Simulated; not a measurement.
# Te3As2: one candidate structure

Where does Te3As2 go from the start given, Mg3P2 type (Pn-3m, No. 224)?

Program: an electronic-structure code. Level of theory: DFT PBE, scalar-relativistic, plane waves, PAW. These are calculated values, not measurements.

## Step 1: The starting structure

Symmetry: Pn-3m, No. 224, cubic system. The conventional cell has a = 6.732 Å, b = 6.732 Å, c = 6.732 Å, α = 90.00°, β = 90.00°, γ = 90.00°. Te (site symmetry -42m) has 4 As at 2.91 Å as nearest neighbours. As (site symmetry -3m) has 6 Te at 2.91 Å as nearest neighbours.

As a file:

```
Te As
1.0
     6.73180    0.00000    0.00000
     0.00000    6.73180    0.00000
     0.00000    0.00000    6.73180
Te As
6 4
Direct
  0.00000 0.50000 0.50000
  0.00000 0.50000 0.00000
  0.50000 0.00000 0.50000
  0.00000 0.00000 0.50000
  0.50000 0.00000 0.00000
  0.50000 0.50000 0.00000
  0.25000 0.25000 0.25000
  0.25000 0.75000 0.75000
  0.75000 0.75000 0.25000
  0.75000 0.25000 0.75000
```

## Step 2: Quick check of gap, pressure and forces

The input, input.yaml:

```yaml
crystal:
  lattice:
    - [6.7317966474, 0.0, 0.0]
    - [0.0, 6.7317966474, 0.0]
    - [0.0, 0.0, 6.7317966474]
  atoms:
    - { symbol: Te, position: [0.0, 0.5, 0.5] }
    - { symbol: Te, position: [0.0, 0.5, 0.0] }
    - { symbol: Te, position: [0.5, 0.0, 0.5] }
    - { symbol: Te, position: [0.0, 0.0, 0.5] }
    - { symbol: Te, position: [0.5, 0.0, 0.0] }
    - { symbol: Te, position: [0.5, 0.5, 0.0] }
    - { symbol: As, position: [0.25, 0.25, 0.25] }
    - { symbol: As, position: [0.25, 0.75, 0.75] }
    - { symbol: As, position: [0.75, 0.75, 0.25] }
    - { symbol: As, position: [0.75, 0.25, 0.75] }
basis:
  ecutwfc: 420
kpoints:
  mp_grid: { grid: [4, 4, 4] }
hamiltonian:
  xc: pbe
scf:
  occupations: { method: gaussian, width: 0.1 }
  lower_state_search: "off"
output:
  forces: true
  stress: true
  eigenvalues: true
```

The run is started by

```bash
$ dft run input.yaml --threads 1 --pin off --max-ram 2560MiB --backend cpu --events-out ev --progress --plain --runs-dir out
```

The program printed, shortened:

```text
[...]
SCF converged after 6 iterations
Free energy (F): -61301.113186 eV
[...]
E sigma→0 (E₀):  -61301.104848 eV
Entropy (-TS):   -0.016675 eV (-1.668 meV/atom)
Fermi energy:    8.693554 eV
[...]
--- Forces (eV/Å), atoms counted from 1 ---
  atom   1  Te    -0.00000000    -0.00000000    -0.00000000
  atom   2  Te     0.00000000    -0.00000000     0.00000000
  atom   3  Te     0.00000000    -0.00000000    -0.00000000
  atom   4  Te    -0.00000000    -0.00000000     0.00000000
  atom   5  Te    -0.00000000     0.00000000    -0.00000000
  atom   6  Te     0.00000000    -0.00000000     0.00000000
  atom   7  As     0.00000000    -0.00000000     0.00000000
  atom   8  As     0.00000000    -0.00000000     0.00000000
[...]
--- Stress (GPa, compression-positive) ---
        3.823804       0.000000       0.000000
       -0.000000       3.823804      -0.000000
        0.000000      -0.000000       3.823804
  P = ⅓ Tr σ = 3.8238 GPa (38.238 kbar)
--- Band table (eV; the first three rows and the last of 10) ---
[...]
```

Run time: 9.7 s. Hardware: 1 thread of Intel Xeon 6975P-C (Granite Rapids), shared host; peak memory 0.68 GiB.

Read-out: pressure 3.8 GPa, largest force 0.00 eV/Å, gap on this mesh none (metal). The gap decides the next run's mesh: 6×6×6 points.

(Part 1 of 3 ends here.)
